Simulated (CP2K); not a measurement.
# A workflow on C4H8Si (SMILES CC=C1C[SiH2]1), part 2 of 4

CP2K 2026.2.

### 3 The doublet cation: energy and forces at GFN2-xTB (run 2)

run.inp

```
&GLOBAL
 PROJECT_NAME run
 RUN_TYPE ENERGY_FORCE
 PRINT_LEVEL MEDIUM
&END

&FORCE_EVAL
 METHOD Quickstep
 &DFT
  CHARGE 1
  MULTIPLICITY 2
  SPIN_POLARIZED T
  &QS
   METHOD XTB
   EPS_DEFAULT 1.0E-10
   &XTB
    GFN_TYPE TBLITE
    &TBLITE
     METHOD GFN2
    &END
    CHECK_ATOMIC_CHARGES F
   &END
  &END
  &POISSON
   PERIODIC NONE
   POISSON_SOLVER ANALYTIC
  &END
  &SCF
   SCF_GUESS ATOMIC
   EPS_SCF 1.0E-07
   MAX_SCF 150
   ADDED_MOS 4
   &DIAGONALIZATION
    ALGORITHM STANDARD
   &END
   &MIXING
    METHOD DIRECT_P_MIXING
    ALPHA 0.4
   &END
  &END
  &PRINT
   &MOMENTS
    PERIODIC F
    REFERENCE COM
    MAX_MOMENT 1
   &END
   &MO ON
    ENERGIES T
    OCCUPATION_NUMBERS T
    NDIGITS 6
    &EACH
     QS_SCF 0
    &END
    ADD_LAST NUMERIC
   &END
   &HIRSHFELD OFF
   &END
  &END
 &END
 &SUBSYS
  &CELL
   ABC 15.7 12.5 13.8
   PERIODIC NONE
  &END
  &COORD
   C      5.563026     6.421045     7.094746
   C      6.918002     6.453452     7.732174
   C      8.050338     6.341763     7.069865
   C      8.473171     6.162384     5.634077
   Si     9.892314     6.262160     6.892840
   H      5.027273     7.347834     7.301089
   H      5.649253     6.294047     6.018618
   H      4.974502     5.599235     7.503179
   H      6.923078     6.578043     8.809416
   H      8.260976     6.991073     4.969147
   H      8.206318     5.218133     5.174216
   H     10.587959     5.033813     7.237652
   H     10.671479     7.487202     6.953757
  &END
  &TOPOLOGY
   &CENTER_COORDINATES
   &END
  &END
 &END
 &PRINT
  &FORCES ON
  &END
 &END
&END
```

Launch:

```console
OMP_NUM_THREADS=1 cp2k.psmp run.inp > run.out
```

The log of the run, shortened:

```text
CP2K| version string:                                       CP2K version 2026.2
[...]
 GLOBAL| Method name                                                        CP2K
[...]
 GLOBAL| Run type                                                   ENERGY_FORCE
[...]
                             - Atoms:                                         13
[...]
                             - Spherical basis functions:                     33
[...]
 Number of electrons:                                                         14
[...]
  *** SCF run converged in    33 steps ***
[...]
  Fermi energy:                                                -0.56569494343701
[...]
 TB_DIPOLE| Moment [Debye]          1.66090329      -0.08383667      -0.25887030
 TB_DIPOLE| Derivative [a.u.]       0.00000000       0.00000000       0.00000000
[...]
 ENERGY| Total FORCE_EVAL ( QS ) energy [hartree]            -13.826466089183919
[...]
```

Run time: 1 s. Hardware: 1 thread of Intel Xeon 6975P-C (Granite Rapids), shared host; peak memory 0.19 GiB.

(Continued in part 3 of 4.)
